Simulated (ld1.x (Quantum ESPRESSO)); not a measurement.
# A TM potential for ytterbium, from input to tests, part 2 of 2

Aim: build the potential from the settings below, then test how well it stands in for the atom: other configurations, scattering, ghost states and the plane-wave cutoff that it needs.

ld1.x (Quantum ESPRESSO) 7.5; LDA (PW92), scalar-relativistic. The steps go on from the part before.

**3. Transferability test**

Yb.test.in reads:

```
 &input
   title='Yb', zed=70., rel=1, dft='PW', iswitch=2,
   config='[Xe] 4f14 5d0 6s0 6p0'
 /
 &test
   file_pseudo='Yb.UPF', nconf=10,
   configts(1)='4f14 5d0 6s0 6p0',
   configts(2)='4f14 5d0 6s2 6p0',
   configts(3)='4f14 5d0 6s1 6p0',
   configts(4)='4f13 5d0 6s0 6p0',
   configts(5)='4f14 5d0 6s1.5 6p0',
   configts(6)='4f13 5d1 6s2 6p0',
   configts(7)='4f13 5d1 6s1 6p0',
   configts(8)='4f12 5d0 6s0 6p0',
   configts(9)='4f14 5d0 6s1 6p0', lsdts(9)=1,
   configts(10)='4f13 5d0 6s0 6p0', lsdts(10)=1
 /
```

Command:

```bash
$ ld1.x < Yb.test.in > Yb.test.out
```

Yb.test.out, the pseudopotential blocks, each with the warnings that came before it:

```text
     ---------------------- Testing the pseudopotential ----------------------

     Yb
     scalar relativistic calculation

     atomic number is 70.00   valence charge is 16.00
     dft =PW   lsd =0 sic =0 latt =0  beta=0.20 tr2=1.0E-14
     mesh =1269 r(mesh) =  99.63413 xmin = -7.00 dx = 0.01250

     n l     nl             e AE (Ry)        e PS (Ry)    De AE-PS (Ry)
     4 3     4F   1(14.00)       -1.32008       -1.32007       -0.00001
     3 2     5D   1( 0.00)       -0.99723       -0.99723        0.00000
     1 0     6S   1( 0.00)       -1.12146       -1.12145       -0.00000
     2 1     6P   1( 0.00)       -0.75650       -0.75650        0.00000

     eps = 2.3E-15  iter = 28

     Etot =  -28100.935796 Ry,  -14050.467898 Ha, -382332.708906 eV
     Etotps =  -252.804902 Ry,    -126.402451 Ha,   -3439.585910 eV

     Ekin =     523.020873 Ry,     261.510436 Ha,    7116.061494 eV
     Encl =    -947.333033 Ry,    -473.666517 Ha,  -12889.122536 eV
     Ehrt =     224.916671 Ry,     112.458336 Ha,    3060.147208 eV
     Ecxc =     -53.409412 Ry,     -26.704706 Ha,    -726.672076 eV
     (Ecc =     -15.452727 Ry,      -7.726364 Ha,    -210.245067 eV)

     ---------------------- End of pseudopotential test ----------------------

     Warning: n=2, l=1 expected 0 nodes, found 1
     ---------------------- Testing the pseudopotential ----------------------

     Yb
     [...]
     n l     nl             e AE (Ry)        e PS (Ry)    De AE-PS (Ry)
     4 3     4F   1(14.00)       -0.23831       -0.23502       -0.00330
     3 2     5D   1( 0.00)       -0.06073       -0.05884       -0.00189
     1 0     6S   1( 2.00)       -0.29977       -0.30021        0.00044
     2 1     6P   1( 0.00)       -0.08490       -0.08490        0.00000

     eps = 8.5E-15  iter = 30

     Etot =  -28102.347740 Ry,  -14051.173870 Ha, -382351.919381 eV
     Etotps =  -254.216296 Ry,    -127.108148 Ha,   -3458.788904 eV
     dEtot_ae =      -1.411944 Ry
     dEtot_ps =      -1.411394 Ry,   Delta E=      -0.000550 Ry

     [...]
     ---------------------- End of pseudopotential test ----------------------

     ---------------------- Testing the pseudopotential ----------------------

     Yb
     [...]
     n l     nl             e AE (Ry)        e PS (Ry)    De AE-PS (Ry)
     4 3     4F   1(14.00)       -0.73924       -0.73382       -0.00542  !
     3 2     5D   1( 0.00)       -0.49566       -0.49289       -0.00278
     1 0     6S   1( 1.00)       -0.70215       -0.70138       -0.00077
     2 1     6P   1( 0.00)       -0.41670       -0.41670        0.00000

     eps = 1.6E-15  iter = 37

     Etot =  -28101.851297 Ry,  -14050.925649 Ha, -382345.164940 eV
     Etotps =  -253.719783 Ry,    -126.859891 Ha,   -3452.033502 eV
     dEtot_ae =      -0.915502 Ry
     dEtot_ps =      -0.914881 Ry,   Delta E=      -0.000620 Ry

     [...]
     ---------------------- End of pseudopotential test ----------------------

     ---------------------- Testing the pseudopotential ----------------------

     Yb
     [...]
     n l     nl             e AE (Ry)        e PS (Ry)    De AE-PS (Ry)
     4 3     4F   1(13.00)       -2.67212       -2.86363        0.19151  !
     3 2     5D   1( 0.00)       -1.85902       -1.90611        0.04710  !
     1 0     6S   1( 0.00)       -1.78040       -1.84829        0.06789  !
     2 1     6P   1( 0.00)       -1.31042       -1.44173        0.13132  !

     eps = 1.2E-15  iter = 20

     Etot =  -28098.956357 Ry,  -14049.478179 Ha, -382305.777271 eV
     Etotps =  -250.741404 Ry,    -125.370702 Ha,   -3411.510600 eV
     dEtot_ae =       1.979439 Ry
     dEtot_ps =       2.063497 Ry,   Delta E=      -0.084059 Ry

     [...]
     ---------------------- End of pseudopotential test ----------------------

     ---------------------- Testing the pseudopotential ----------------------

     Yb
     [...]
     n l     nl             e AE (Ry)        e PS (Ry)    De AE-PS (Ry)
     4 3     4F   1(14.00)       -0.47702       -0.47242       -0.00460
     3 2     5D   1( 0.00)       -0.26634       -0.26396       -0.00238
     1 0     6S   1( 1.50)       -0.49445       -0.49439       -0.00006
     2 1     6P   1( 0.00)       -0.24338       -0.24338        0.00000

     eps = 3.9E-15  iter = 34

     Etot =  -28102.149880 Ry,  -14051.074940 Ha, -382349.227369 eV
     Etotps =  -254.018283 Ry,    -127.009142 Ha,   -3456.094806 eV
     dEtot_ae =      -1.214085 Ry
     dEtot_ps =      -1.213382 Ry,   Delta E=      -0.000703 Ry

     [...]
     ---------------------- End of pseudopotential test ----------------------

     BEWARE! Errors in PS-KS equations
     Warning: n=3, l=2 expected 0 nodes, found 1
     ---------------------- Testing the pseudopotential ----------------------

     Yb
     [...]
     n l     nl             e AE (Ry)        e PS (Ry)    De AE-PS (Ry)
     4 3     4F   1(13.00)       -0.72042       -1.48459        0.76416  !
     3 2     5D   1( 1.00)       -0.14908       -0.19436        0.04528  !
     1 0     6S   1( 2.00)       -0.34668       -0.82147        0.47480  !
     2 1     6P   1( 0.00)       -0.10237       -0.13309        0.03071  !

     eps = 1.3E-15  iter = 39

     Etot =  -28101.974603 Ry,  -14050.987302 Ha, -382346.842602 eV
     Etotps =  -253.577675 Ry,    -126.788838 Ha,   -3450.100029 eV
     dEtot_ae =      -1.038807 Ry
     dEtot_ps =      -0.772773 Ry,   Delta E=      -0.266034 Ry

     [...]
     ---------------------- End of pseudopotential test ----------------------

     ---------------------- Testing the pseudopotential ----------------------

     Yb
     [...]
     n l     nl             e AE (Ry)        e PS (Ry)    De AE-PS (Ry)
     4 3     4F   1(13.00)       -1.21786       -1.33083        0.11298  !
     3 2     5D   1( 1.00)       -0.60491       -0.61177        0.00685  !
     1 0     6S   1( 1.00)       -0.76049       -0.76203        0.00154
     2 1     6P   1( 0.00)       -0.45021       -0.45021        0.00000

     eps = 4.4E-15  iter = 28

     Etot =  -28101.426000 Ry,  -14050.713000 Ha, -382339.378480 eV
     Etotps =  -253.250476 Ry,    -126.625238 Ha,   -3445.648260 eV
     dEtot_ae =      -0.490205 Ry
     dEtot_ps =      -0.445575 Ry,   Delta E=      -0.044630 Ry

     [...]
     ---------------------- End of pseudopotential test ----------------------

     Warning: n=1, l=0 expected 0 nodes, found 3
     ---------------------- Testing the pseudopotential ----------------------

     Yb
     [...]
     n l     nl             e AE (Ry)        e PS (Ry)    De AE-PS (Ry)
     4 3     4F   1(12.00)       -4.22876       -4.69316        0.46440  !
     3 2     5D   1( 0.00)       -2.84825       -2.84825        0.00000
     1 0     6S   1( 0.00)       -2.52329       -2.91405        0.39076  !
     2 1     6P   1( 0.00)       -1.95612       -1.95612        0.00000

     eps = 2.0E-15  iter = 28

     Etot =  -28095.518035 Ry,  -14047.759018 Ha, -382258.996522 eV
     Etotps =  -246.983138 Ry,    -123.491569 Ha,   -3360.376783 eV
     dEtot_ae =       5.417760 Ry
     dEtot_ps =       5.821763 Ry,   Delta E=      -0.404003 Ry

     [...]
     ---------------------- End of pseudopotential test ----------------------

     ---------------------- Testing the pseudopotential ----------------------

     Yb
     [...]
     n l     nl             e AE (Ry)        e PS (Ry)    De AE-PS (Ry)
     4 3     4F   1( 7.00)       -0.73724       -0.73225       -0.00500
     3 2     5D   1( 0.00)       -0.51181       -0.50972       -0.00209
     1 0     6S   1( 1.00)       -0.72493       -0.72454       -0.00039
     2 1     6P   1( 0.00)       -0.43445       -0.43445        0.00000
     4 3     4F   2( 7.00)       -0.73500       -0.73056       -0.00443
     3 2     5D   2( 0.00)       -0.46946       -0.46640       -0.00306
     1 0     6S   2( 0.00)       -0.66557       -0.66447       -0.00110
     2 1     6P   2( 0.00)       -0.38584       -0.38584        0.00000

     eps = 1.6E-15  iter = 54

     Etot =  -28101.865694 Ry,  -14050.932847 Ha, -382345.360819 eV
     Etotps =  -253.734363 Ry,    -126.867181 Ha,   -3452.231876 eV
     dEtot_ae =      -0.929898 Ry
     dEtot_ps =      -0.929461 Ry,   Delta E=      -0.000437 Ry

     [...]
     ---------------------- End of pseudopotential test ----------------------

     ---------------------- Testing the pseudopotential ----------------------

     Yb
     [...]
     n l     nl             e AE (Ry)        e PS (Ry)    De AE-PS (Ry)
     4 3     4F   1( 7.00)       -2.70036       -2.91239        0.21203  !
     3 2     5D   1( 0.00)       -1.86337       -1.90963        0.04626  !
     1 0     6S   1( 0.00)       -1.78232       -1.85243        0.07011  !
     2 1     6P   1( 0.00)       -1.31181       -1.31181        0.00000
     4 3     4F   2( 6.00)       -2.64215       -2.81095        0.16880  !
     3 2     5D   2( 0.00)       -1.85452       -1.90240        0.04788  !
     1 0     6S   2( 0.00)       -1.77839       -1.84391        0.06552  !
     2 1     6P   2( 0.00)       -1.30896       -1.43635        0.12738  !

     eps = 1.1E-15  iter = 20

     Etot =  -28098.970913 Ry,  -14049.485457 Ha, -382305.975316 eV
     Etotps =  -250.766760 Ry,    -125.383380 Ha,   -3411.855582 eV
     dEtot_ae =       1.964883 Ry
     dEtot_ps =       2.038142 Ry,   Delta E=      -0.073259 Ry

     [...]
     ---------------------- End of pseudopotential test ----------------------
```

1 test gave no usable energy difference (4f13 5d1 6s2 6p0).

Excitation and ionisation energies from 4f14 5d0 6s0 6p0, with the error of the potential. Spin-polarised rows fill open shells by Hund's rule and count from the unpolarised reference. A star marks tests that logged a warning.

```csv
valence configuration,charge,ΔE all-electron (eV),error AE − PS (meV)
4f14 5d0 6s2 6p0 *,0,-19.210,-7.5
4f14 5d0 6s1 6p0,+1,-12.456,-8.4
4f13 5d0 6s0 6p0,+3,26.932,-1144
4f14 5d0 6s1.5 6p0,+0.5,-16.518,-9.6
4f13 5d1 6s1 6p0,+1,-6.670,-607
4f12 5d0 6s0 6p0 *,+4,73.712,-5497
4f14 5d0 6s1 6p0 (spin-polarised),+1,-12.652,-5.9
4f13 5d0 6s0 6p0 (spin-polarised),+3,26.734,-997
```

**4. Scattering by logarithmic derivatives**

Taken from the files of the generation run. The phase is arctan(r·u′/u) with u = r·R, unwrapped, with energies in Ry. A pole is an energy at which the radial function vanishes at the test radius. The pseudo phase is shifted by a multiple of π to meet the all-electron one at the reference energy. Levels narrower than the energy grid can be missing from the poles. The last column is the largest difference on the grid between −1 and +1 Ry.

| channel | radius (bohr) | reference (Ry) | poles AE | poles PS | window around the reference with phases within 0.05 rad (Ry) | largest difference near zero (rad) |
| --- | --- | --- | --- | --- | --- | --- |
| s | 4.04 | -1.12 | -0.68, 2.84 | -0.70, 0.53, 3.98 | below -0.2 | 2.620 |
| p | 4.04 | -0.76 | 0.09, 3.85 | 0.01, 2.16 | below 0.4 | 0.259 |
| d | 4.04 | -1.00 | -0.86, 1.57 | -0.86, 1.70 | below 0.0 | 0.114 |
| f | 4.04 | -1.32 | -1.31, 0.92, 3.87 | -1.31, 0.94, 4.02 | below 1.9 | 0.019 |

Phases (rad) along the scan:

| E (Ry) | s AE | s PS | f AE | f PS |
| --- | --- | --- | --- | --- |
| -3.00 | 1.383 | 1.382 | 1.419 | 1.419 |
| -2.52 | 1.347 | 1.346 | 1.403 | 1.403 |
| -2.04 | 1.275 | 1.273 | 1.381 | 1.381 |
| -1.56 | 1.013 | 1.008 | 1.346 | 1.346 |
| -1.08 | -1.187 | -1.187 | -1.844 | -1.844 |
| -0.60 | -1.600 | -1.612 | -1.978 | -1.978 |
| -0.12 | -1.736 | -1.828 | -2.641 | -2.631 |
| 0.36 | -1.927 | -4.547 | -4.396 | -4.387 |
| 0.84 | -2.883 | -4.848 | -4.688 | -4.682 |
| 1.32 | -4.336 | -5.127 | -4.823 | -4.814 |
| 1.80 | -4.568 | -6.796 | -5.032 | -4.997 |
| 2.28 | -4.654 | -7.586 | -6.649 | -6.230 |
| 2.76 | -4.705 | -7.731 | -7.628 | -7.582 |
| 3.24 | -4.747 | -7.795 | -7.771 | -7.752 |
| 3.72 | -4.790 | -7.836 | -7.838 | -7.823 |
| 4.20 | -4.851 | -7.868 | -7.887 | -7.871 |
| 4.68 | -4.982 | -7.898 | -7.941 | -7.917 |

**5. Cutoff and ghost test in a Bessel basis**

A separate test, outside the generator: the pseudo-atom's Hamiltonian at the reference potential is diagonalised in spherical Bessel functions j_l(qr) that vanish at 20 bohr, with q² up to the cutoff.

All-electron valence levels (Ry): 6s -1.1215, 6p -0.7565, 5d -0.9972, 4f -1.3201. The lowest levels of each channel (Ry) by cutoff; the last column sums, over occupied levels, occupation times the distance from the level at 400 Ry. A positive value at high cutoff is not a bound level.

| cutoff (Ry) | s #1 | s #2 | s #3 | p #1 | p #2 | p #3 | d #1 | d #2 | f #1 | Σ f·Δε (mRy) |
| --- | --- | --- | --- | --- | --- | --- | --- | --- | --- | --- |
| 8 | -6.4098 | -1.0487 | -0.4441 | -2.7239 | -0.7561 | -0.3433 | -0.9267 | -0.3623 | -0.2794 | 14564.6 |
| 15 | -15.0691 | -1.1179 | -0.4522 | -9.5978 | -0.7565 | -0.3441 | -0.9953 | -0.3760 | -0.2806 | 14547.7 |
| 25 | -22.3517 | -1.1203 | -0.7695 | -19.0137 | -0.7565 | -0.3452 | -0.9972 | -0.3765 | -0.2811 | 14540.7 |
| 40 | -31.0185 | -3.1311 | -1.1208 | -30.9136 | -0.7565 | -0.3495 | -0.9972 | -0.3765 | -0.2814 | 14536.2 |
| 55 | -37.5894 | -5.4128 | -1.1212 | -39.6067 | -0.7565 | -0.6037 | -0.9972 | -0.3765 | -0.2817 | 14532.3 |
| 90 | -45.8628 | -10.0956 | -1.1214 | -48.8979 | -2.0391 | -0.7565 | -0.9972 | -0.3766 | -0.2832 | 14511.4 |
| 120 | -48.4722 | -12.2004 | -1.1214 | -51.4441 | -3.6384 | -0.7565 | -2.6907 | -0.9972 | -0.2952 | 14343.4 |
| 180 | -49.3524 | -13.7864 | -1.1215 | -52.1769 | -5.2336 | -0.7565 | -6.8403 | -0.9972 | -1.0875 | 3250.9 |
| 260 | -49.3663 | -13.9429 | -1.1215 | -52.1970 | -5.4972 | -0.7565 | -7.3300 | -0.9972 | -1.3154 | 61.5 |
| 300 | -49.3695 | -13.9432 | -1.1215 | -52.1987 | -5.4987 | -0.7565 | -7.3336 | -0.9972 | -1.3193 | 5.9 |
| 400 | -49.3733 | -13.9453 | -1.1215 | -52.2013 | -5.4999 | -0.7565 | -7.3345 | -0.9972 | -1.3197 | 0.0 |

The sum stays within 10 mRy from 300 Ry and within 1 mRy only somewhere over 300 Ry. The sum leaves out empty levels, which can need more. Ghost test: ghost states, bound below the all-electron valence or empty levels of the same l: p at -710.2 eV, s at -671.8 eV, s at -189.7 eV, d at -99.8 eV, p at -74.8 eV.

**6. Summary of results**

What follows sums up all 2 parts.

| quantity | value |
| --- | --- |
| cutoffs for 10 and 1 mRy, occupied levels | 300 Ry and over 300 Ry |
| bound ghosts | p at -710.23 eV, s at -671.76 eV, s at -189.74 eV, d at -99.79 eV and 1 more |
| largest test error (AE − PS), unpolarised tests | -5497 meV, for 4f12 5d0 6s0 6p0 (one of 3 tests with a warning) (1 test unsolved) |
| largest phase difference near zero energy, channels read | 2.620 rad |

What this shows: It has a bound ghost (p, s, d), a state that the atom doesn't have, and that rules the file out. The worst unpolarised test, 4f12 5d0 6s0 6p0, is off by 5497 meV on 73.7 eV; by total energies transferability rates as poor. That test lies far up in energy; among those under 40 eV, nearer to bonding, the largest error is 1144 meV. Of the tests 1 gave no usable energy difference, which is a warning in itself. By its cutoff, 300 Ry for the looser tolerance, it is very hard. The tighter tolerance needs over 300 Ry, and converged work needs a cutoff nearer that. Of the channels read, s scatters worst near zero energy, by up to 2.62 rad. The pseudo curves have a pole with no partner nearby in the atom's: s at 0.53 Ry. At positive energy that is a spurious or a displaced resonance. All of this concerns the isolated atom, not yet a solid.

The calculation behind this took 2.9 s of wall time on one thread of Arm Neoverse V2. The machine was shared with other jobs.
